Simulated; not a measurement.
# SnBi3: candidate structures, part 2 of 2

Aim: relax 2 candidate structures of SnBi3 by the same steps and rank them by energy.

DFT r2SCAN, scalar-relativistic, plane waves, PAW.

### 6 Full relaxation (candidate B)

Input file input.yaml:

```yaml
crystal:
  lattice:
    - [6.3137913085, 0.0, 0.0]
    - [0.0, 6.3137913085, 0.0]
    - [0.0, 0.0, 6.3137913085]
  atoms:
    - { symbol: Sn, position: [0.0, 0.0, 0.0] }
    - { symbol: Sn, position: [0.5, 0.5, 0.5] }
    - { symbol: Bi, position: [0.0, 0.5, 0.25] }
    - { symbol: Bi, position: [0.0, 0.5, 0.75] }
    - { symbol: Bi, position: [0.25, 0.0, 0.5] }
    - { symbol: Bi, position: [0.75, 0.0, 0.5] }
    - { symbol: Bi, position: [0.5, 0.75, 0.0] }
    - { symbol: Bi, position: [0.5, 0.25, 0.0] }
basis:
  ecutwfc: 500
kpoints:
  mp_grid: { grid: [6, 6, 6] }
hamiltonian:
  xc: r2scan
scf:
  occupations: { method: gaussian, width: 0.1 }
output:
  forces: true
  stress: true
  eigenvalues: true
  write_density: true
  write_potential: true
  elf: true
  volumetric_format: npy
relax:
  adjacent_minimum: "off"
  f_tol: 0.01
  max_steps: 80
  cell: { stress_tol: 0.05 }
```

Started as:

```bash
$ dft run input.yaml --threads 1 --pin off --max-ram 3072MiB --backend cpu --events-out ev --progress --plain --runs-dir out
```

Log:

```text
Warning: RAYON_NUM_THREADS=1 ignored (pool sized by the plan → 1); use --threads N
[... 10 set-up lines as earlier in the session ...]
Crystal: 8 atoms, lattice volume = 251.693 Å³
Basis set: ecut = 500 eV, 6403 PW (Γ), exchange–correlation on 192×192×192 points (64 copies of the dense FFT grid, shifted against one another)
Bands: 71, of which v1, the nominal top of the filled ones, is band 59 counted from 1 (58 counted from 0)
[... 1 set-up line as earlier in the session ...]
Space group: Pm-3n (ITA 223), of the structure as read, at distance tolerance 6.3e-5 Å
k-points: 20 of 216
[... 10 set-up lines as earlier in the session ...]
SCF iter   1: F=—  HF=-86540.689344 eV  |F-HF|=—  |Δ(HF+E_count)|=         —  Δρ=3.41e-3  dr2=2.37e-2  dr2_τ=1.61e-3  ethr=1.77e-3  ⟨swp⟩=8.4  Hψ=5715  notcnv=0  defer=2
preconditioner: auto → Kerker (q_TF=auto, 2.405 Å⁻¹)  [metal: Δε(μ)=0.029 eV  Ē_g=19.939 eV  σ=0.100 eV  W_gap=0.16  n_scr=56 (ndim 8)  ℏωp=25.4 eV  f_vac=0.000  D(μ)=4.76/eV (n_scr^D=26)]
SCF iter   2: F=—  HF=-86540.710605 eV  |F-HF|=—  |Δ(HF+E_count)|=   2.13e-2  Δρ=1.72e-3  dr2=7.48e-3  dr2_τ=2.82e-4  ethr=2.01e-5  ⟨swp⟩=2.5  Hψ=2783  notcnv=0  defer=8
SCF iter   3: F=—  HF=-86540.713646 eV  |F-HF|=—  |Δ(HF+E_count)|=   3.04e-3  Δρ=4.42e-4  dr2=8.72e-4  dr2_τ=1.28e-5  ethr=6.34e-6  ⟨swp⟩=3.0  Hψ=2675  notcnv=0  defer=8
SCF iter   4: F=—  HF=-86540.714036 eV  |F-HF|=—  |Δ(HF+E_count)|=   3.90e-4  Δρ=1.47e-4  dr2=6.26e-5  dr2_τ=7.94e-7  ethr=7.39e-7  ⟨swp⟩=3.0  Hψ=2675  notcnv=0  defer=8
SCF iter   5: F=—  HF=-86540.714195 eV  |F-HF|=—  |Δ(HF+E_count)|=   1.59e-4  Δρ=3.62e-5  dr2=3.48e-6  dr2_τ=8.66e-8  ethr=5.31e-8  ⟨swp⟩=2.0  Hψ=1934  notcnv=0  defer=8
SCF iter   6: F=—  HF=-86540.714199 eV  |F-HF|=—  |Δ(HF+E_count)|=   4.20e-6  Δρ=1.26e-5  dr2=5.31e-7  dr2_τ=1.00e-8  ethr=2.95e-9  ⟨swp⟩=2.9  Hψ=2600  notcnv=0  defer=8
SCF iter   7: F=-86540.714200 eV  HF=-86540.714199 eV  |F-HF|=4.46e-8  |Δ(HF+E_count)|=   5.41e-7  Δρ=3.65e-6  dr2=5.68e-8  dr2_τ=8.39e-10  ethr=8.47e-11  ⟨swp⟩=15.9  Hψ=11609  notcnv=0
SCF 1 converged in 7 iterations: F = -86540.714200 eV  dr2 = 5.68e-8
relax step   1: F+E_penalty+E_count = -86540.71419953 eV  Δ(F+E_penalty+E_count) = +0.000e0 eV  max|allowed force component| = 4.033e-17 eV/Å  Δτ_max = 0.0000 Å  P = -0.650 GPa  Ω = 251.693 Å³  (7 SCF iters, dr2 threshold 1.00e-7 eV, accepted)
Crystal: 8 atoms, lattice volume = 247.064 Å³
Basis set: ecut = 500 eV, 6235 PW (Γ), exchange–correlation on 192×192×192 points (64 copies of the dense FFT grid, shifted against one another)
[... 2 set-up lines as earlier in the session ...]
iter 1 solved again at ethr=2.96e-7 eV; its pass at ethr=3.10e-3 eV (dr2=3.50e-4 eV) is discarded
SCF iter   1: F=—  HF=-86540.678639 eV  |F-HF|=—  |Δ(HF+E_count)|=         —  Δρ=2.30e-4  dr2=3.45e-4  dr2_τ=1.39e-2  ethr=2.96e-7  ⟨swp⟩=3.0  Hψ=8180  notcnv=0
preconditioner: auto → Kerker (q_TF=auto, 2.412 Å⁻¹)  [metal: Δε(μ)=0.030 eV  Ē_g=19.935 eV  σ=0.100 eV  W_gap=0.17  n_scr=56 (ndim 8)  ℏωp=25.7 eV  f_vac=0.000  D(μ)=4.53/eV (n_scr^D=26)]
SCF iter   2: F=—  HF=-86540.720186 eV  |F-HF|=—  |Δ(HF+E_count)|=   4.15e-2  Δρ=1.27e-4  dr2=1.07e-4  dr2_τ=2.44e-6  ethr=2.93e-7  ⟨swp⟩=2.9  Hψ=2678  notcnv=0
SCF iter   3: F=—  HF=-86540.720210 eV  |F-HF|=—  |Δ(HF+E_count)|=   2.44e-5  Δρ=6.07e-5  dr2=2.75e-5  dr2_τ=5.84e-7  ethr=9.08e-8  ⟨swp⟩=2.0  Hψ=1801  notcnv=0
SCF iter   4: F=-86540.720213 eV  HF=-86540.720212 eV  |F-HF|=1.04e-6  |Δ(HF+E_count)|=   1.12e-6  Δρ=1.51e-5  dr2=7.54e-7  dr2_τ=3.37e-8  ethr=6.78e-10  ⟨swp⟩=12.4  Hψ=12351  notcnv=0
SCF 2 converged in 4 iterations: F = -86540.720213 eV  dr2 = 7.54e-7
relax step   2: F+E_penalty+E_count = -86540.72021260 eV  Δ(F+E_penalty+E_count) = -6.013e-3 eV  max|allowed force component| = 4.980e-17 eV/Å  Δτ_max = 0.0000 Å  P = +0.294 GPa  Ω = 247.064 Å³  energy of the carried Pulay correction = +6.349e-4 eV  (4 SCF iters, dr2 threshold 8.00e-7 eV, accepted)
Crystal: 8 atoms, lattice volume = 248.487 Å³
Basis set: ecut = 500 eV, 6355 PW (Γ), exchange–correlation on 192×192×192 points (64 copies of the dense FFT grid, shifted against one another)
iter 1 solved again at ethr=6.71e-8 eV; its pass at ethr=3.10e-3 eV (dr2=7.92e-5 eV) is discarded
SCF iter   1: F=—  HF=-86540.716961 eV  |F-HF|=—  |Δ(HF+E_count)|=         —  Δρ=6.38e-5  dr2=2.57e-5  dr2_τ=1.34e-3  ethr=6.71e-8  ⟨swp⟩=3.2  Hψ=7567  notcnv=0
preconditioner: auto → Kerker (q_TF=auto, 2.410 Å⁻¹)  [metal: Δε(μ)=0.032 eV  Ē_g=19.907 eV  σ=0.100 eV  W_gap=0.18  n_scr=56 (ndim 8)  ℏωp=25.6 eV  f_vac=0.000  D(μ)=4.59/eV (n_scr^D=26)]
SCF iter   2: F=—  HF=-86540.721285 eV  |F-HF|=—  |Δ(HF+E_count)|=   4.32e-3  Δρ=3.81e-5  dr2=8.03e-6  dr2_τ=2.08e-7  ethr=2.17e-8  ⟨swp⟩=3.0  Hψ=2693  notcnv=0
SCF iter   3: F=—  HF=-86540.721287 eV  |F-HF|=—  |Δ(HF+E_count)|=   2.46e-6  Δρ=1.60e-5  dr2=1.78e-6  dr2_τ=6.22e-8  ethr=6.81e-9  ⟨swp⟩=2.0  Hψ=1801  notcnv=0
SCF iter   4: F=-86540.721287 eV  HF=-86540.721287 eV  |F-HF|=8.84e-8  |Δ(HF+E_count)|=   6.23e-8  Δρ=4.12e-6  dr2=5.25e-8  dr2_τ=2.35e-9  ethr=1.83e-10  ⟨swp⟩=10.8  Hψ=11536  notcnv=0
SCF 3 converged in 4 iterations: F = -86540.721287 eV  dr2 = 5.25e-8
relax step   3: F+E_penalty+E_count = -86540.72128729 eV  Δ(F+E_penalty+E_count) = -1.075e-3 eV  max|allowed force component| = 8.269e-17 eV/Å  Δτ_max = 0.0000 Å  P = -0.006 GPa  Ω = 248.487 Å³  energy of the carried Pulay correction = +4.385e-4 eV  (4 SCF iters, dr2 threshold 2.16e-7 eV, accepted)
[... 1 set-up line as earlier in the session ...]
iter 1 solved again at ethr=1.27e-8 eV; its pass at ethr=3.10e-3 eV (dr2=1.50e-5 eV) is discarded
SCF iter   1: F=—  HF=-86540.720925 eV  |F-HF|=—  |Δ(HF+E_count)|=         —  Δρ=1.58e-5  dr2=1.26e-7  dr2_τ=5.35e-7  ethr=1.27e-8  ⟨swp⟩=4.8  Hψ=10292  notcnv=0
preconditioner: auto → Kerker (q_TF=auto, 2.410 Å⁻¹)  [metal: Δε(μ)=0.031 eV  Ē_g=19.908 eV  σ=0.100 eV  W_gap=0.17  n_scr=56 (ndim 8)  ℏωp=25.6 eV  f_vac=0.000  D(μ)=4.59/eV (n_scr^D=26)]
SCF iter   2: F=—  HF=-86540.720850 eV  |F-HF|=—  |Δ(HF+E_count)|=   7.51e-5  Δρ=8.41e-6  dr2=4.67e-8  dr2_τ=1.06e-8  ethr=1.07e-10  ⟨swp⟩=2.2  Hψ=2610  notcnv=0
SCF iter   3: F=—  HF=-86540.720850 eV  |F-HF|=—  |Δ(HF+E_count)|=   1.04e-7  Δρ=8.67e-7  dr2=3.77e-9  dr2_τ=1.18e-10  ethr=3.96e-11  ⟨swp⟩=3.0  Hψ=2585  notcnv=0
SCF iter   4: F=—  HF=-86540.720850 eV  |F-HF|=—  |Δ(HF+E_count)|=   3.10e-9  Δρ=4.16e-7  dr2=4.81e-10  dr2_τ=2.96e-11  ethr=3.19e-12  ⟨swp⟩=2.0  Hψ=1803  notcnv=0
SCF iter   5: F=-86540.720850 eV  HF=-86540.720850 eV  |F-HF|=4.37e-11  |Δ(HF+E_count)|=  3.78e-10  Δρ=7.05e-8  dr2=1.18e-11  dr2_τ=1.00e-12  ethr=1.00e-12  ⟨swp⟩=9.9  Hψ=8615  notcnv=0
SCF 4 converged in 5 iterations: F = -86540.720850 eV  dr2 = 1.18e-11
relax step   4: F+E_penalty+E_count = -86540.72084991 eV  Δ(F+E_penalty+E_count) = +4.374e-4 eV  max|allowed force component| = 1.226e-16 eV/Å  Δτ_max = 0.0000 Å  P = -0.008 GPa  Ω = 248.487 Å³  stress off target by 8.49e-3 GPa  SCF on the basis re-selected at this cell (its energy is not comparable with the rows above)  (5 SCF iters)
basis re-selected at this cell: Δ(F+E_penalty+E_count) = +4.374e-4 eV, ΔP = -0.002 GPa vs the last step (what re-selecting the basis moved, of the pressure what is left beyond the Pulay correction that the steps carried, after the strain that the cell walked since its last selection, with what the two solves' SCF thresholds leave and, on support functions, any second-order correction that the steps lacked; it is no measure of the basis error at this ecutwfc). This SCF's stress stands 8.49e-3 GPa from its target on what of the cell is left free (relax.cell.stress_tol is 5.00e-2 GPa) and its largest allowed force component is 1.23e-16 eV/Å (relax.f_tol is 1.00e-2 eV/Å): within both
SCF converged after 5 iterations
Free energy (F): -86540.720850 eV
Harris-Foulkes:  -86540.720850 eV  (|F-HF|=4.37e-11)
Internal energy: -86540.697910 eV  (E = F + TS)
E sigma→0 (E₀):  -86540.709380 eV
Entropy (-TS):   -0.022940 eV (-2.868 meV/atom)
Fermi energy:    11.083009 eV
--- Per-component energies (eV) ---
  E_band       = -787.173356
  E_kinetic    = 2174.923025
  E_local      = -10282.052255  (includes V_loc(G=0)·N_el)
  E_nonlocal   = 3300.773085
  E_hartree    = 3790.056476
  E_xc         = -1593.234585
  E_vxc        = -1146.728187  (∫ρ·V_xc dr)
  E_paw        = -72444.803322  (= ΣΔE_a)
  E_vpaw       = -2493.140446  (= ΣTr[D̂ρ^β])
  E_aug_tail   = -0.001585  (compensation charges beyond the density's cutoff)
  E_vtau       = 78.940184  (kinetic-family band-sum trace: ∫τ·v_τ [+ j·A + Jᵃ·Aᵃ] dr)
  E_ewald      = -11493.082672
  E_core_change = 6.723923  (= ΣΔE_core)
  E_smearing   = -0.022940  (= −TS)
  E_closure    = 0.000000  (closes the sum)
  Σ components = -86540.720850   (vs F -86540.720850, Δ=0.00e0)
--- Forces (eV/Å), atoms counted from 1 ---
  atom   1  Sn    -0.00000000    -0.00000000     0.00000000
  atom   2  Sn    -0.00000000     0.00000000    -0.00000000
  atom   3  Bi     0.00000000    -0.00000000     0.00000000
  atom   4  Bi    -0.00000000     0.00000000    -0.00000000
  atom   5  Bi     0.00000000    -0.00000000     0.00000000
  atom   6  Bi     0.00000000     0.00000000    -0.00000000
  atom   7  Bi     0.00000000     0.00000000    -0.00000000
  atom   8  Bi    -0.00000000    -0.00000000     0.00000000
  max |Σ_I F_I| component: 7.40e-17 eV/Å
--- Stress (GPa, compression-positive) ---
       -0.008494      -0.000000      -0.000000
       -0.000000      -0.008494       0.000000
       -0.000000       0.000000      -0.008494
  P = ⅓ Tr σ = -0.0085 GPa (-0.085 kbar)
--- Band table (eV; the first three rows and the last of 20) ---
  k-point 0: bands = ["-12.9853", "-12.9764", "-12.9764", "-12.8337", "-12.8337", "-12.8337", "-12.7909", "-12.7909", "-12.7909", "-12.7637", "-12.7435", "-12.7435", "-12.7366", "-12.7366", "-12.7366", "-12.7339", "-12.7158", "-12.7158", "-12.7158", "-12.6913", "-12.6913", "-12.6624", "-12.6624", "-12.6624", "-12.6617", "-12.6617", "-12.6617", "-12.5499", "-12.5499", "-12.5499", "-11.2841", "-11.2841", "-11.2780", "-11.2780", "-11.2778", "-11.2778", "-11.2778", "-11.2770", "-11.2770", "-11.2770", "-2.6716", "-0.6701", "-0.6701", "1.1050", "1.1050", "1.1050", "3.3526", "5.1095", "6.6503", "6.6503", "6.6503", "6.6597", "6.6597", "9.0246", "9.0246", "9.0246", "9.2448", "9.7642", "9.7642", "9.7642", "12.0285", "12.0285", "12.0285", "13.3310", "13.3310", "13.3310", "14.6825", "14.6825", "14.6825", "17.0698", "17.4076"]
  k-point 1: bands = ["-12.9824", "-12.9768", "-12.9504", "-12.8324", "-12.8287", "-12.8287", "-12.7956", "-12.7866", "-12.7866", "-12.7609", "-12.7425", "-12.7417", "-12.7381", "-12.7381", "-12.7367", "-12.7323", "-12.7170", "-12.7145", "-12.7145", "-12.6942", "-12.6932", "-12.6715", "-12.6715", "-12.6623", "-12.6623", "-12.6614", "-12.6605", "-12.5789", "-12.5496", "-12.5496", "-11.2838", "-11.2832", "-11.2785", "-11.2779", "-11.2777", "-11.2777", "-11.2777", "-11.2770", "-11.2769", "-11.2769", "-2.5737", "-0.8492", "-0.5896", "0.8728", "1.1233", "1.1233", "3.4484", "4.8892", "6.5819", "6.5977", "6.6015", "6.6015", "7.4328", "8.5565", "8.5565", "9.1895", "9.6315", "9.8670", "10.5149", "10.5149", "11.5256", "11.5256", "11.7784", "13.4737", "13.6210", "14.0340", "14.0340", "14.7568", "14.7568", "16.1867", "17.2758"]
  k-point 2: bands = ["-12.9809", "-12.9779", "-12.8732", "-12.8278", "-12.8202", "-12.8202", "-12.8063", "-12.7720", "-12.7720", "-12.7536", "-12.7401", "-12.7395", "-12.7395", "-12.7388", "-12.7386", "-12.7287", "-12.7202", "-12.7123", "-12.7123", "-12.6992", "-12.6973", "-12.6965", "-12.6965", "-12.6629", "-12.6629", "-12.6596", "-12.6588", "-12.6576", "-12.5490", "-12.5490", "-11.2828", "-11.2810", "-11.2798", "-11.2779", "-11.2778", "-11.2778", "-11.2775", "-11.2771", "-11.2765", "-11.2765", "-2.2869", "-1.3056", "-0.3561", "0.4358", "1.1608", "1.1608", "3.5877", "4.3696", "6.4669", "6.4669", "6.7363", "7.3074", "7.9215", "8.2641", "8.2641", "9.9440", "10.1681", "10.6103", "10.6103", "10.8260", "11.2250", "11.5182", "11.9479", "11.9479", "13.7771", "14.0501", "14.7937", "14.7937", "15.0894", "15.0894", "16.9267"]
  k-point 19: bands = ["-12.7714", "-12.7714", "-12.7714", "-12.7714", "-12.7714", "-12.7714", "-12.7604", "-12.7604", "-12.7604", "-12.7604", "-12.7604", "-12.7604", "-12.7478", "-12.7478", "-12.7478", "-12.7478", "-12.7246", "-12.7246", "-12.7173", "-12.7173", "-12.7173", "-12.7173", "-12.7173", "-12.7173", "-12.7076", "-12.7076", "-12.7076", "-12.7076", "-12.7076", "-12.7076", "-11.2782", "-11.2782", "-11.2782", "-11.2782", "-11.2766", "-11.2766", "-11.2766", "-11.2766", "-11.2766", "-11.2766", "-0.4833", "-0.4833", "-0.4833", "-0.4833", "-0.4833", "-0.4833", "2.9149", "2.9149", "9.0478", "9.0478", "9.0478", "9.0478", "9.0478", "9.0478", "10.3836", "10.3836", "11.4420", "11.4420", "11.4420", "11.4420", "11.4420", "11.4420", "11.4478", "11.4478", "11.4478", "11.4478", "12.7461", "12.7461", "12.7461", "12.7461", "12.7461"]
--- Relaxed structure (3 steps of the walk, 3 accepted, 1 SCFs on fresh bases) ---
  F+E_penalty+E_count = -86540.72084991 eV   max|allowed force component| = 1.226e-16 eV/Å   (the final SCF, on the basis selected at the relaxed cell)
  cell:  # Å, volume = 248.4868 Å³
    - [6.286869154067291, 1.0271626370065257e-33, 1.2839532962581572e-34]
    - [2.5679065925163143e-34, 6.286869154067291, 2.5679065925163143e-34]
    - [1.2839532962581572e-34, 2.5679065925163143e-34, 6.286869154067291]
  atoms:
    - { symbol: Sn, position: [-8.7528879315759e-36, 1.8126372001238582e-35, -9.631652063106782e-37] }
    - { symbol: Sn, position: [0.5, 0.5, 0.5] }
    - { symbol: Bi, position: [2.1115163002264496e-35, 0.5, 0.25] }
    - { symbol: Bi, position: [-9.388378376976759e-36, 0.5, 0.7499999999999999] }
    - { symbol: Bi, position: [0.25, -4.0577057892665823e-35, 0.5] }
    - { symbol: Bi, position: [0.7499999999999999, -5.050659610205425e-35, 0.5] }
    - { symbol: Bi, position: [0.5, 0.7499999999999999, -2.2341460971123945e-36] }
    - { symbol: Bi, position: [0.5, 0.25, -9.939467747597819e-36] }
```

It took 3.7 min on 1 thread of Arm Neoverse V1, shared host; peak memory 1.1 GiB.

Relaxation path:

```
step  energy from step 1 (eV/cell)  largest force component (eV/Å)  pressure (GPa)  volume (Å³)
   1                        0.0000                          0.0000           -0.65       251.69
   2                       -0.0060                          0.0000            0.29       247.06
   3                       -0.0071                          0.0000           -0.01       248.49
   4                       -0.0066                          0.0000           -0.01       248.49
```

Step 1 is the start. Step 4 repeats the geometry before it on a plane-wave basis chosen anew for that cell, so its energy need not be comparable with the rows above.

|  | before | after | change |
| --- | --- | --- | --- |
| a (Å) | 6.314 | 6.287 | -0.4 % |
| b (Å) | 6.314 | 6.287 | -0.4 % |
| c (Å) | 6.314 | 6.287 | -0.4 % |
| volume (Å³/atom) | 31.46 | 31.06 | -1.3 % |
| shortest distance (Å) | 3.157 | 3.143 | -0.4 % |
| space group (0.01 Å) | Pm-3n | Pm-3n | same |

The run keeps the 48 symmetry operations of the start, so it could not have lowered the symmetry.

Density in a lattice plane of the grid's cell (edges 6.29 and 6.29 Å, at 0.000 of the third edge), which holds Sn and Bi.

Ten even steps from '0' (0.07 e/Å³) to '9' (16.56 e/Å³):
```
641000000000000000000014
110000000000000000000001
000000000000000000000000
000000000000000000000000
000000000000000000000000
000000000000000000000000
000000000000000000000000
000001210000000001210000
000023332000000023332000
000124442100000124442100
000023332000000023332000
000001210000000001210000
000000000000000000000000
000000000000000000000000
000000000000000000000000
000000000000000000000000
000000000000000000000000
110000000000000000000001
641000000000000000000014
972000000000000000000027
```
Columns run along the first of these edges and rows up along the second, over one cell in 24 and 20 even steps from the bottom left corner. Atoms in the plane (fractional): Sn at (1.00, 1.00), Bi at (0.25, 0.50), Bi at (0.75, 0.50).

ELF in the same plane.

Values, 12 rows by 12 columns:
```
0.10 0.27 0.34 0.26 0.21 0.28 0.32 0.28 0.21 0.26 0.34 0.27
0.34 0.34 0.33 0.19 0.15 0.17 0.19 0.17 0.15 0.19 0.33 0.34
0.30 0.28 0.30 0.34 0.26 0.14 0.11 0.14 0.26 0.34 0.30 0.28
0.24 0.35 0.41 0.44 0.42 0.33 0.19 0.33 0.42 0.44 0.41 0.35
0.33 0.40 0.39 0.21 0.39 0.40 0.32 0.40 0.39 0.21 0.39 0.40
0.36 0.42 0.21 0.43 0.21 0.42 0.36 0.42 0.21 0.43 0.21 0.42
0.33 0.40 0.39 0.21 0.39 0.40 0.32 0.40 0.39 0.21 0.39 0.40
0.24 0.35 0.41 0.44 0.42 0.33 0.19 0.33 0.42 0.44 0.41 0.35
0.30 0.28 0.30 0.34 0.26 0.14 0.11 0.14 0.26 0.34 0.30 0.28
0.34 0.34 0.33 0.19 0.15 0.17 0.19 0.17 0.15 0.19 0.33 0.34
0.10 0.27 0.34 0.26 0.21 0.28 0.32 0.28 0.21 0.26 0.34 0.27
0.00 0.10 0.34 0.30 0.24 0.33 0.36 0.33 0.24 0.30 0.34 0.10
```
Columns run along the first of these edges and rows up along the second, over one cell in 12 and 12 even steps from the bottom left corner. Atoms in the plane (fractional): Sn at (1.00, 1.00), Bi at (0.25, 0.50), Bi at (0.75, 0.50).

Both are smooth fields of the valence electrons: close to the nuclei they are not physical.

### 7 Variant: occupations.method methfessel_paxton, occupations.width 0.025

Input file input.yaml:

```yaml
crystal:
  lattice:
    - [6.2868691541, 0.0, 0.0]
    - [0.0, 6.2868691541, 0.0]
    - [0.0, 0.0, 6.2868691541]
  atoms:
    - { symbol: Sn, position: [0.0, 0.0, 0.0] }
    - { symbol: Sn, position: [0.5, 0.5, 0.5] }
    - { symbol: Bi, position: [0.0, 0.5, 0.25] }
    - { symbol: Bi, position: [0.0, 0.5, 0.75] }
    - { symbol: Bi, position: [0.25, 0.0, 0.5] }
    - { symbol: Bi, position: [0.75, 0.0, 0.5] }
    - { symbol: Bi, position: [0.5, 0.75, 0.0] }
    - { symbol: Bi, position: [0.5, 0.25, 0.0] }
basis:
  ecutwfc: 500
kpoints:
  mp_grid: { grid: [6, 6, 6] }
hamiltonian:
  xc: r2scan
scf:
  occupations: { method: methfessel_paxton, width: 0.025 }
output:
  forces: true
  eigenvalues: true
  stress: true
```

Started as:

```bash
$ dft run input.yaml --threads 1 --pin off --max-ram 3072MiB --backend cpu --events-out ev --progress --plain --runs-dir out
```

Log (excerpt; [...] marks lines left out):

```text
Warning: RAYON_NUM_THREADS=1 ignored (pool sized by the plan → 1); use --threads N
[...]
[... 4 set-up lines as earlier in the session ...]
[...]
Crystal: 8 atoms, lattice volume = 248.487 Å³
Basis set: ecut = 500 eV, 6355 PW (Γ), exchange–correlation on 192×192×192 points (64 copies of the dense FFT grid, shifted against one another)
Bands: 71, of which v1, the nominal top of the filled ones, is band 59 counted from 1 (58 counted from 0)
[... 2 set-up lines as earlier in the session ...]
k-points: 20 of 216
[...]
Free energy (F): -86540.708084 eV
[...]
E sigma→0 (E₀):  -86540.708053 eV
Entropy (-TS):   -0.000127 eV (-0.016 meV/atom)
Fermi energy:    11.075015 eV
[...]
--- Forces (eV/Å), atoms counted from 1 ---
  atom   1  Sn     0.00000000    -0.00000000     0.00000000
  atom   2  Sn     0.00000000    -0.00000000     0.00000000
  atom   3  Bi    -0.00000000     0.00000000    -0.00000000
  atom   4  Bi    -0.00000000    -0.00000000    -0.00000000
  atom   5  Bi    -0.00000000     0.00000000     0.00000000
  atom   6  Bi    -0.00000000    -0.00000000     0.00000000
  atom   7  Bi     0.00000000     0.00000000     0.00000000
  atom   8  Bi     0.00000000     0.00000000     0.00000000
[...]
--- Stress (GPa, compression-positive) ---
       -0.021951       0.000000      -0.000000
        0.000000      -0.021951       0.000000
        0.000000      -0.000000      -0.021951
  P = ⅓ Tr σ = -0.0220 GPa (-0.220 kbar)
--- Band table (eV; the first three rows and the last of 20) ---
[...]
```

It took 46 s on 1 thread of Arm Neoverse V1, shared host; peak memory 1.1 GiB.

| run | ending | energy change | pressure (GPa) | gap (eV) | force (eV/Å) | cycles | time |
| --- | --- | --- | --- | --- | --- | --- | --- |
| step 6 | converged | 0 | 0.0 | 0.00 | 0.00 | - | 3.7 min |
| variant | converged | +0.2 meV/atom (σ→0) | 0.0 | 0.00 | 0.00 | 6 | 46 s |

Changing the smearing hardly moves the energy: +0.2 meV/atom.

### 8 What came out

The summary covers parts 1 to 2.

Formation energies count from the elements, computed with the same settings in runs not shown here.

| candidate | start | space group at the end | atoms | volume (Å³/atom) | energy above the lowest (meV/atom) | gap on the mesh (eV) | formation energy (eV/atom) |
| --- | --- | --- | --- | --- | --- | --- | --- |
| A | Cu3Au (L1_2) type (Pm-3m, No. 221) | Pm-3m | 4 | 30.65 | 0.0 | 0.00 | +0.280 |
| B | A15 type (Pm-3n, No. 223) | Pm-3n | 8 | 31.06 | 83.8 | 0.00 | +0.363 |

**Reading.** The lowest is A, in Pm-3m; B follows 84 meV/atom higher. Other structures, not tried here, may lie lower. The lowest formation energy here, +0.28 eV/atom, is positive, so the elements lie lower than the structures tried; another structure of the compound can lie lower. Spin-orbit coupling is left out for Bi.
